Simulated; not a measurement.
# Ga2PN: optical response, part 2 of 4

This session takes Ga2PN and sets out to relax the cell, tighten the relaxation for response calculations, compute the optical spectrum and derive Seebeck coefficients and conductivity over τ.

DFT PBE, scalar-relativistic, plane waves, PAW. This is a trial structure built by rule; it need not be a known or stable form of this composition.

## 4. The relaxation

Contents of input.yaml:

```yaml
crystal:
  lattice:
    - [3.5580373698, 0.0, 0.0]
    - [-1.7790186849, 3.0813507498, 0.0]
    - [0.0, 0.0, 5.9016099576]
  atoms:
    - { symbol: Ga, position: [0.0, 0.0, 0.4664713111] }
    - { symbol: Ga, position: [0.6666666667, 0.3333333333, 0.0375166764] }
    - { symbol: P, position: [0.0, 0.0, 0.8709858483] }
    - { symbol: "N", position: [0.6666666667, 0.3333333333, 0.3730261642] }
basis:
  ecutwfc: 420
kpoints:
  mp_grid: { grid: [12, 12, 8] }
hamiltonian:
  xc: pbe
scf:
  occupations: { method: gaussian, width: 0.1 }
output:
  forces: true
  stress: true
  eigenvalues: true
  write_density: true
  write_potential: true
  elf: true
  volumetric_format: npy
relax:
  adjacent_minimum: "off"
  f_tol: 0.005
  max_steps: 80
  cell: { stress_tol: 0.05 }
```

Started as:

```sh
dft run input.yaml --threads 2 --pin off --max-ram 6144MiB --backend cpu --events-out ev --progress --plain --runs-dir out
```

What it wrote:

```text
Warning: RAYON_NUM_THREADS=2 ignored (pool sized by the plan → 2); use --threads N
Engine: dft, x86_64-unknown-linux-gnu
Pseudopotentials: kind: paw
Pseudopotential: Ga, paw, valence charge 13, recommended cutoff 420 eV (normal), Ga.paw
Pseudopotential: P, paw, valence charge 5, recommended cutoff 420 eV (normal), P.paw
Pseudopotential: N, paw, valence charge 5, recommended cutoff 420 eV (normal), N.paw
Functional definition: PBE
  parameter kappa = 0.804
  parameter beta = 0.06672455060314922
  exchange = pbe_x(kappa = kappa, mu = beta*pi^2/3)
  correlation = pbe_c(beta = beta)
Crystal: 4 atoms, lattice volume = 64.703 Å³
Basis set: ecut = 420 eV, 1285 PW (Γ), exchange–correlation on 48×48×80 points (8 copies of the dense FFT grid, shifted against one another)
Bands: 22, of which v1, the nominal top of the filled ones, is band 18 counted from 1 (17 counted from 0)
Symmetry: 6 space group operations
Space group: P3m1 (ITA 156), of the structure as read, at distance tolerance 4.0e-5 Å
k-points: 131 of 1152 (time reversal used)
Non-local potential: Ga, projectors of the file, l = 0: 2, l = 1: 2, l = 2: 3, l = 3: 1
Non-local potential: P, projectors of the file, l = 0: 2, l = 1: 2, l = 2: 2
Non-local potential: N, projectors of the file, l = 0: 2, l = 1: 2, l = 2: 1
PAW form: soft (Blöchl's): semilocal exchange-correlation on the pseudo side does not see the compensation charge
PAW one-centre angular grid: Ga, 590 points (default); XC on 64 Gauss nodes
PAW one-centre angular grid: P, 110 points (default); XC on 64 Gauss nodes
PAW one-centre angular grid: N, 110 points (default); XC on 64 Gauss nodes
Initial density: superposition of atomic densities (neutral atoms: chi_scale 0, normalization atom), corrected by the library's trained network
Initial wavefunctions: pseudopotential atomic-orbital guess
Functional: x = pbe(κ = 0.804, μ = 0.2195149727645171), c = pbe(β = 0.06672455060314922)
SCF iter   1: F=—  HF=-8706.415215 eV  |F-HF|=—  |Δ(HF+E_count)|=         —  Δρ=2.60e-3  dr2=7.61e-3  ethr=1.77e-3  ⟨swp⟩=6.0  Hψ=13491  notcnv=0
preconditioner: auto → Kerker (q_TF=auto, 2.474 Å⁻¹)  [metal: Δε(μ)=0.021 eV  Ē_g=14.593 eV  σ=0.100 eV  W_gap=0.12  n_scr=22 (ndim 8)  ℏωp=27.7 eV  f_vac=0.013  D(μ)=0.36/eV (n_scr^D=0)]
SCF iter   2: F=—  HF=-8706.414630 eV  |F-HF|=—  |Δ(HF+E_count)|=   5.85e-4  Δρ=1.09e-3  dr2=1.97e-3  ethr=2.11e-5  ⟨swp⟩=2.2  Hψ=5029  notcnv=0
SCF iter   3: F=—  HF=-8706.414475 eV  |F-HF|=—  |Δ(HF+E_count)|=   1.55e-4  Δρ=5.61e-4  dr2=9.03e-4  ethr=5.47e-6  ⟨swp⟩=1.1  Hψ=2903  notcnv=0
SCF iter   4: F=—  HF=-8706.414319 eV  |F-HF|=—  |Δ(HF+E_count)|=   1.56e-4  Δρ=2.46e-4  dr2=1.22e-4  ethr=2.51e-6  ⟨swp⟩=2.3  Hψ=3935  notcnv=0
SCF iter   5: F=—  HF=-8706.414290 eV  |F-HF|=—  |Δ(HF+E_count)|=   2.88e-5  Δρ=1.68e-4  dr2=4.03e-5  ethr=3.38e-7  ⟨swp⟩=2.4  Hψ=5181  notcnv=0
SCF iter   6: F=—  HF=-8706.414269 eV  |F-HF|=—  |Δ(HF+E_count)|=   2.13e-5  Δρ=5.63e-5  dr2=3.55e-6  ethr=1.12e-7  ⟨swp⟩=2.0  Hψ=4555  notcnv=0
SCF iter   7: F=—  HF=-8706.414269 eV  |F-HF|=—  |Δ(HF+E_count)|=   5.00e-7  Δρ=2.36e-5  dr2=4.00e-7  ethr=9.85e-9  ⟨swp⟩=2.0  Hψ=4456  notcnv=0
SCF iter   8: F=—  HF=-8706.414269 eV  |F-HF|=—  |Δ(HF+E_count)|=   1.49e-7  Δρ=1.09e-5  dr2=1.19e-7  ethr=2.78e-10  ⟨swp⟩=11.5  Hψ=25999  notcnv=0
SCF iter   9: F=-8706.414269 eV  HF=-8706.414269 eV  |F-HF|=7.06e-9  |Δ(HF+E_count)|=   1.57e-8  Δρ=5.64e-6  dr2=3.16e-8  ethr=2.78e-10  ⟨swp⟩=8.2  Hψ=19988  notcnv=0
SCF 1 converged in 9 iterations: F = -8706.414269 eV  dr2 = 3.16e-8
  Residual-converged pass: ⟨swp⟩=1.0  Hψ=3406  notcnv=0  max |occ|·‖R‖ = 7.0e-9 eV (tolerance 1.0e-8 eV)  dr2=3.16e-8  dr2_onsite=9.87e-9  max |Δocc| = 8.2e-11
relax step   1: F+E_penalty+E_count = -8706.41426934 eV  Δ(F+E_penalty+E_count) = +0.000e0 eV  max|allowed force component| = 4.287e-2 eV/Å  Δτ_max = 0.0000 Å  P = -0.272 GPa  Ω = 64.703 Å³  (9 SCF iters, dr2 threshold 1.00e-7 eV, accepted)
Crystal: 4 atoms, lattice volume = 64.573 Å³
Initial density: handed on by an earlier stage of this run
Initial wavefunctions: those handed on with the density
iter 1 solved again at ethr=1.81e-7 eV; its pass at ethr=3.10e-3 eV (dr2=6.51e-5 eV) is discarded
SCF iter   1: F=—  HF=-8706.414723 eV  |F-HF|=—  |Δ(HF+E_count)|=         —  Δρ=3.46e-4  dr2=6.87e-5  ethr=1.81e-7  ⟨swp⟩=3.0  Hψ=15823  notcnv=0
preconditioner: auto → Kerker (q_TF=auto, 2.475 Å⁻¹)  [metal: Δε(μ)=0.012 eV  Ē_g=14.598 eV  σ=0.100 eV  W_gap=0.07  n_scr=22 (ndim 8)  ℏωp=27.7 eV  f_vac=0.014  D(μ)=0.36/eV (n_scr^D=0)]
SCF iter   2: F=—  HF=-8706.414695 eV  |F-HF|=—  |Δ(HF+E_count)|=   2.79e-5  Δρ=1.76e-4  dr2=2.63e-5  ethr=1.81e-7  ⟨swp⟩=2.0  Hψ=3313  notcnv=0
SCF iter   3: F=—  HF=-8706.414691 eV  |F-HF|=—  |Δ(HF+E_count)|=   4.32e-6  Δρ=7.11e-5  dr2=6.65e-6  ethr=7.31e-8  ⟨swp⟩=2.0  Hψ=3295  notcnv=0
SCF iter   4: F=—  HF=-8706.414690 eV  |F-HF|=—  |Δ(HF+E_count)|=   1.25e-6  Δρ=2.89e-5  dr2=1.68e-6  ethr=1.85e-8  ⟨swp⟩=2.5  Hψ=4640  notcnv=0
SCF iter   5: F=—  HF=-8706.414690 eV  |F-HF|=—  |Δ(HF+E_count)|=   1.37e-7  Δρ=1.90e-5  dr2=3.84e-7  ethr=4.67e-9  ⟨swp⟩=2.0  Hψ=5233  notcnv=0
SCF iter   6: F=-8706.414690 eV  HF=-8706.414690 eV  |F-HF|=3.37e-8  |Δ(HF+E_count)|=   1.70e-7  Δρ=7.93e-6  dr2=9.54e-8  ethr=5.17e-10  ⟨swp⟩=10.7  Hψ=25092  notcnv=0
SCF 2 converged in 6 iterations: F = -8706.414690 eV  dr2 = 9.54e-8
relax step   2: F+E_penalty+E_count = -8706.41468950 eV  Δ(F+E_penalty+E_count) = -4.202e-4 eV  max|allowed force component| = 2.025e-2 eV/Å  Δτ_max = 0.0026 Å  P = -0.097 GPa  Ω = 64.573 Å³  energy of the carried Pulay correction = +1.578e-4 eV  (6 SCF iters, dr2 threshold 1.86e-7 eV, accepted)
Crystal: 4 atoms, lattice volume = 64.501 Å³
iter 1 solved again at ethr=4.28e-8 eV; its pass at ethr=3.10e-3 eV (dr2=1.54e-5 eV) is discarded
SCF iter   1: F=—  HF=-8706.414833 eV  |F-HF|=—  |Δ(HF+E_count)|=         —  Δρ=1.46e-4  dr2=1.59e-5  ethr=4.28e-8  ⟨swp⟩=2.8  Hψ=15803  notcnv=0
preconditioner: auto → Kerker (q_TF=auto, 2.476 Å⁻¹)  [metal: Δε(μ)=0.011 eV  Ē_g=14.603 eV  σ=0.100 eV  W_gap=0.06  n_scr=22 (ndim 8)  ℏωp=27.7 eV  f_vac=0.014  D(μ)=0.36/eV (n_scr^D=0)]
SCF iter   2: F=—  HF=-8706.414815 eV  |F-HF|=—  |Δ(HF+E_count)|=   1.82e-5  Δρ=6.51e-5  dr2=5.91e-6  ethr=4.28e-8  ⟨swp⟩=2.0  Hψ=3433  notcnv=0
SCF iter   3: F=—  HF=-8706.414814 eV  |F-HF|=—  |Δ(HF+E_count)|=   8.20e-7  Δρ=3.41e-5  dr2=2.49e-6  ethr=1.64e-8  ⟨swp⟩=1.2  Hψ=2907  notcnv=0
SCF iter   4: F=—  HF=-8706.414813 eV  |F-HF|=—  |Δ(HF+E_count)|=   5.12e-7  Δρ=1.35e-5  dr2=4.43e-7  ethr=6.92e-9  ⟨swp⟩=2.0  Hψ=3672  notcnv=0
SCF iter   5: F=—  HF=-8706.414813 eV  |F-HF|=—  |Δ(HF+E_count)|=   3.41e-8  Δρ=1.08e-5  dr2=1.07e-7  ethr=1.23e-9  ⟨swp⟩=2.0  Hψ=5143  notcnv=0
SCF iter   6: F=-8706.414813 eV  HF=-8706.414813 eV  |F-HF|=1.96e-10  |Δ(HF+E_count)|=   5.74e-8  Δρ=3.96e-6  dr2=1.54e-8  ethr=2.89e-10  ⟨swp⟩=9.6  Hψ=21418  notcnv=0
SCF 3 converged in 6 iterations: F = -8706.414813 eV  dr2 = 1.54e-8
relax step   3: F+E_penalty+E_count = -8706.41481338 eV  Δ(F+E_penalty+E_count) = -1.239e-4 eV  max|allowed force component| = 6.567e-3 eV/Å  Δτ_max = 0.0007 Å  P = +0.014 GPa  Ω = 64.501 Å³  energy of the carried Pulay correction = +2.457e-4 eV  (6 SCF iters, dr2 threshold 1.04e-7 eV, accepted)
Crystal: 4 atoms, lattice volume = 64.509 Å³
iter 1 solved again at ethr=1.16e-9 eV; its pass at ethr=3.10e-3 eV (dr2=4.17e-7 eV) is discarded
SCF iter   1: F=—  HF=-8706.414821 eV  |F-HF|=—  |Δ(HF+E_count)|=         —  Δρ=3.68e-5  dr2=4.22e-7  ethr=1.16e-9  ⟨swp⟩=2.9  Hψ=16167  notcnv=0
preconditioner: auto → Kerker (q_TF=auto, 2.476 Å⁻¹)  [metal: Δε(μ)=0.011 eV  Ē_g=14.602 eV  σ=0.100 eV  W_gap=0.06  n_scr=22 (ndim 8)  ℏωp=27.7 eV  f_vac=0.015  D(μ)=0.36/eV (n_scr^D=0)]
SCF iter   2: F=—  HF=-8706.414806 eV  |F-HF|=—  |Δ(HF+E_count)|=   1.54e-5  Δρ=1.96e-5  dr2=1.70e-7  ethr=1.16e-9  ⟨swp⟩=1.1  Hψ=2993  notcnv=0
SCF iter   3: F=—  HF=-8706.414806 eV  |F-HF|=—  |Δ(HF+E_count)|=   1.52e-8  Δρ=4.81e-6  dr2=3.09e-8  ethr=4.71e-10  ⟨swp⟩=2.9  Hψ=5266  notcnv=0
SCF iter   4: F=—  HF=-8706.414806 eV  |F-HF|=—  |Δ(HF+E_count)|=   4.83e-9  Δρ=2.47e-6  dr2=1.09e-8  ethr=8.57e-11  ⟨swp⟩=2.6  Hψ=5124  notcnv=0
SCF iter   5: F=-8706.414806 eV  HF=-8706.414806 eV  |F-HF|=1.31e-9  |Δ(HF+E_count)|=   2.06e-9  Δρ=1.06e-6  dr2=1.89e-9  ethr=7.49e-12  ⟨swp⟩=6.7  Hψ=19548  notcnv=0
SCF 4 converged in 5 iterations: F = -8706.414806 eV  dr2 = 1.89e-9
relax step   4: F+E_penalty+E_count = -8706.41480562 eV  Δ(F+E_penalty+E_count) = +7.761e-6 eV  max|allowed force component| = 1.874e-3 eV/Å  Δτ_max = 0.0004 Å  P = +0.004 GPa  Ω = 64.509 Å³  energy of the carried Pulay correction = +2.353e-4 eV  (5 SCF iters, dr2 threshold 2.70e-9 eV, accepted)
Initial wavefunctions: pseudopotential atomic-orbital guess (no wavefunctions were taken with the density)
iter 1 solved again at ethr=1.10e-7 eV; its pass at ethr=3.10e-3 eV (dr2=3.96e-5 eV) is discarded
SCF iter   1: F=—  HF=-8706.414586 eV  |F-HF|=—  |Δ(HF+E_count)|=         —  Δρ=1.06e-5  dr2=1.43e-8  ethr=1.10e-7  ⟨swp⟩=4.1  Hψ=22079  notcnv=0
eigensolver tolerance schedule: the retry pair's looser diagonalisation over-reported the residual by 2768.44 of it (diagonalisation noise at 0.11 of the residual, at the tolerance the schedule requests for it); recorded, not acted on — ethr = c·dr2/N_el stays at c = 1.0e-1
preconditioner: auto → Kerker (q_TF=auto, 2.476 Å⁻¹)  [metal: Δε(μ)=0.011 eV  Ē_g=14.602 eV  σ=0.100 eV  W_gap=0.06  n_scr=22 (ndim 8)  ℏωp=27.7 eV  f_vac=0.014  D(μ)=0.36/eV (n_scr^D=0)]
SCF iter   2: F=—  HF=-8706.414569 eV  |F-HF|=—  |Δ(HF+E_count)|=   1.64e-5  Δρ=6.09e-6  dr2=8.25e-9  ethr=3.97e-11  ⟨swp⟩=2.9  Hψ=6226  notcnv=0
SCF iter   3: F=—  HF=-8706.414569 eV  |F-HF|=—  |Δ(HF+E_count)|=   8.10e-9  Δρ=2.37e-6  dr2=1.60e-9  ethr=2.29e-11  ⟨swp⟩=2.2  Hψ=4924  notcnv=0
SCF iter   4: F=—  HF=-8706.414569 eV  |F-HF|=—  |Δ(HF+E_count)|=   1.10e-9  Δρ=3.96e-7  dr2=3.01e-10  ethr=4.44e-12  ⟨swp⟩=2.0  Hψ=5209  notcnv=0
SCF iter   5: F=—  HF=-8706.414569 eV  |F-HF|=—  |Δ(HF+E_count)|=  3.64e-12  Δρ=3.46e-7  dr2=1.86e-10  ethr=1.00e-12  ⟨swp⟩=2.2  Hψ=5083  notcnv=0
SCF iter   6: F=-8706.414569 eV  HF=-8706.414569 eV  |F-HF|=1.46e-11  |Δ(HF+E_count)|=  2.91e-11  Δρ=1.25e-7  dr2=3.02e-11  ethr=1.00e-12  ⟨swp⟩=6.0  Hψ=17210  notcnv=0
SCF 5 converged in 6 iterations: F = -8706.414569 eV  dr2 = 3.02e-11
relax step   5: F+E_penalty+E_count = -8706.41456946 eV  Δ(F+E_penalty+E_count) = +2.362e-4 eV  max|allowed force component| = 1.912e-3 eV/Å  Δτ_max = 0.0000 Å  P = -0.001 GPa  Ω = 64.509 Å³  stress off target by 2.04e-3 GPa  SCF on the basis re-selected at this cell (its energy is not comparable with the rows above)  (6 SCF iters)
basis re-selected at this cell: Δ(F+E_penalty+E_count) = +2.362e-4 eV, ΔP = -0.004 GPa vs the last step (what re-selecting the basis moved, of the pressure what is left beyond the Pulay correction that the steps carried, after the strain that the cell walked since its last selection, with what the two solves' SCF thresholds leave and, on support functions, any second-order correction that the steps lacked; it is no measure of the basis error at this ecutwfc). This SCF's stress stands 2.04e-3 GPa from its target on what of the cell is left free (relax.cell.stress_tol is 5.00e-2 GPa) and its largest allowed force component is 1.91e-3 eV/Å (relax.f_tol is 5.00e-3 eV/Å): within both
SCF converged after 6 iterations
Free energy (F): -8706.414569 eV
Harris-Foulkes:  -8706.414569 eV  (|F-HF|=1.46e-11)
Internal energy: -8706.412769 eV  (E = F + TS)
E sigma→0 (E₀):  -8706.413669 eV
Entropy (-TS):   -0.001800 eV (-0.450 meV/atom)
Fermi energy:    8.637101 eV
--- Per-component energies (eV) ---
  E_band       = -89.145589
  E_kinetic    = 429.477770
  E_local      = -4347.161026  (includes V_loc(G=0)·N_el)
  E_nonlocal   = 933.073889
  E_hartree    = 2001.398043
  E_xc         = -258.518509
  E_vxc        = -251.669902  (∫ρ·V_xc dr)
  E_paw        = -4678.057698  (= ΣΔE_a)
  E_vpaw       = -855.662125  (= ΣTr[D̂ρ^β])
  E_aug_tail   = -0.000131  (compensation charges beyond the density's cutoff)
  E_ewald      = -2786.625109
  E_smearing   = -0.001800  (= −TS)
  E_closure    = -0.000000  (closes the sum)
  Σ components = -8706.414569   (vs F -8706.414569, Δ=0.00e0)
--- Forces (eV/Å), atoms counted from 1 ---
  atom   1  Ga     0.00000000    -0.00000000     0.00115196
  atom   2  Ga     0.00000000     0.00000000     0.00130155
  atom   3  P     -0.00000000    -0.00000000    -0.00054032
  atom   4  N      0.00000000     0.00000000    -0.00191226
  max |Σ_I F_I| component: 9.30e-7 eV/Å
--- Stress (GPa, compression-positive) ---
        0.000001       0.000000       0.000000
        0.000000       0.000001       0.000000
        0.000000       0.000000      -0.002044
  P = ⅓ Tr σ = -0.0007 GPa (-0.007 kbar)
--- Band table (eV; the first three rows and the last of 131) ---
  k-point 0: bands = ["-7.4476", "-6.6705", "-6.6705", "-6.5957", "-6.5914", "-6.5914", "-6.1558", "-6.1558", "-6.0097", "-6.0097", "-5.9125", "-3.3518", "1.0524", "6.0466", "6.0466", "7.2183", "7.5058", "8.7829", "8.7829", "12.2944", "13.5611", "13.5611"]
  k-point 1: bands = ["-7.4444", "-6.6705", "-6.6705", "-6.5915", "-6.5915", "-6.5880", "-6.1557", "-6.1557", "-6.0098", "-6.0098", "-5.8953", "-3.4578", "1.2670", "6.0567", "6.0567", "6.5139", "8.1045", "8.7629", "8.7629", "12.3695", "13.5879", "13.5879"]
  k-point 2: bands = ["-7.4368", "-6.6705", "-6.6705", "-6.5917", "-6.5917", "-6.5698", "-6.1554", "-6.1554", "-6.0100", "-6.0100", "-5.8474", "-3.7007", "1.8381", "5.6035", "6.0815", "6.0815", "8.7064", "8.7142", "8.7142", "12.4917", "13.1556", "13.6668"]
  k-point 130: bands = ["-7.3766", "-6.6999", "-6.6486", "-6.6098", "-6.5659", "-6.2771", "-6.2058", "-6.1076", "-6.0367", "-6.0345", "-4.7296", "-1.2259", "1.3437", "1.6470", "3.5295", "4.3236", "5.6853", "6.6124", "11.0457", "11.6648", "12.2151", "13.3745"]
--- Relaxed structure (4 steps of the walk, 4 accepted, 1 SCFs on fresh bases) ---
  F+E_penalty+E_count = -8706.41456946 eV   max|allowed force component| = 1.912e-3 eV/Å   (the final SCF, on the basis selected at the relaxed cell)
  cell:  # Å, volume = 64.5095 Å³
    - [3.5529193988851255, 9.10351272567771e-34, -9.04114606814587e-19]
    - [-1.7764596994425628, 3.076918457033056, 2.7534213890261346e-19]
    - [-1.499627803724123e-18, -3.3845675457656917e-19, 5.900953340239297]
  atoms:
    - { symbol: Ga, position: [-3.692427210317609e-17, 2.0978789180195116e-20, 0.46676729090327496] }
    - { symbol: Ga, position: [0.6666666666666665, 0.33333333333333326, 0.03786852353183915] }
    - { symbol: P, position: [-3.715917688754326e-17, -3.8279223649275534e-20, 0.8704457848584016] }
    - { symbol: N, position: [0.6666666666666665, 0.33333333333333326, 0.37291840070648474] }
```

It took 60 s on 2 threads of Oxide Virtual Turin-like (Zen 5), shared host; peak memory 0.56 GiB.

Relaxation path:

| step | E - E(step 1) (eV/cell) | largest force component (eV/Å) | pressure (GPa) | volume (Å³) |
| --- | --- | --- | --- | --- |
| 1 | 0.0000 | 0.0429 | -0.27 | 64.70 |
| 2 | -0.0004 | 0.0203 | -0.10 | 64.57 |
| 3 | -0.0005 | 0.0066 | 0.01 | 64.50 |
| 4 | -0.0005 | 0.0019 | 0.00 | 64.51 |
| 5 | -0.0003 | 0.0019 | 0.00 | 64.51 |

Step 1 is the start. Step 5 repeats the geometry before it on a plane-wave basis chosen anew for that cell, so its energy need not be comparable with the rows above.

|  | before | after | change |
| --- | --- | --- | --- |
| a (Å) | 3.558 | 3.553 | -0.1 % |
| b (Å) | 3.558 | 3.553 | -0.1 % |
| c (Å) | 5.902 | 5.901 | 0.0 % |
| volume (Å³/atom) | 16.18 | 16.13 | -0.3 % |
| shortest distance (Å) | 1.980 | 1.977 | -0.1 % |
| space group (0.01 Å) | P3m1 | P3m1 | same |

Forces and stress were held to the start's 6 operations: a distortion of lower symmetry was not tested.

Density in a lattice plane of the grid's cell (edges 3.55 and 5.90 Å, at 0.000 of the third edge), which holds Ga and P.

Values in e/Å³, 12 rows by 8 columns:
```
 0.20  0.63  0.61  0.30  0.20  0.30  0.61  0.63
 0.14  0.53  0.52  0.20  0.12  0.20  0.52  0.53
 0.78  0.64  0.30  0.11  0.06  0.11  0.30  0.64
 0.50  0.38  0.18  0.06  0.04  0.06  0.18  0.38
 1.45  0.69  0.21  0.08  0.06  0.08  0.21  0.69
34.22  5.63  0.44  0.18  0.16  0.18  0.44  5.63
22.07  3.93  0.44  0.27  0.28  0.27  0.44  3.93
 0.61  0.40  0.22  0.23  0.26  0.23  0.22  0.40
 0.11  0.10  0.10  0.13  0.15  0.13  0.10  0.10
 0.09  0.08  0.09  0.12  0.13  0.11  0.09  0.08
 0.22  0.21  0.19  0.20  0.23  0.20  0.20  0.21
 0.59  0.58  0.42  0.30  0.28  0.29  0.42  0.58
```
Columns run along the first of these edges and rows up along the second, over one cell in 8 and 12 even steps from the bottom left corner. Atoms in the plane (fractional): Ga at (1.00, 0.47), P at (1.00, 0.87).

ELF in the same plane.

Ten even steps from ' ' (0.01) to '@' (0.92):
```
..--##@@%%**--::--**%%@@##--
    ++@@%%##==::==##%%@@++  
    ==%%%%**--::--**%%%%==  
::--**%%##++::..::++##%%**--
@@@@@@%%**--..  ..--**%%@@@@
@@@@@@##++::      ::++##@@@@
******++--..      ..--++****
::::::::::..      ..::::::::
  ..::::::..........::::::..
..  ..::::::------::::::..  
::    ::::--++++++--::::    
    ..::::==******==::::..  
....::::--==++++++==--::::..
::....::::--======--::::....
..........::::--::::........
        ......::......      
............................
----==----::::::::::--------
********++--::::::--++******
**##%%%%##==--::--==##%%%%##
```
Columns run along the first of these edges and rows up along the second, over one cell in 14 and 20 even steps from the bottom left corner. Atoms in the plane (fractional): Ga at (1.00, 0.47), P at (1.00, 0.87).

Both are smooth fields of the valence electrons: close to the nuclei they are not physical.

Maxima of ELF outside the ion cores: 0.92 on the P–Ga line, 1.0 Å from P; 0.86 in the shell around N, 0.6 Å from N; 0.86 on the N–Ga line, 0.7 Å from N.

The cell was built by a swap of P by N on half of its sites in GaP; it need not be the stable form of this composition.

(Part 2 of 4 ends here.)
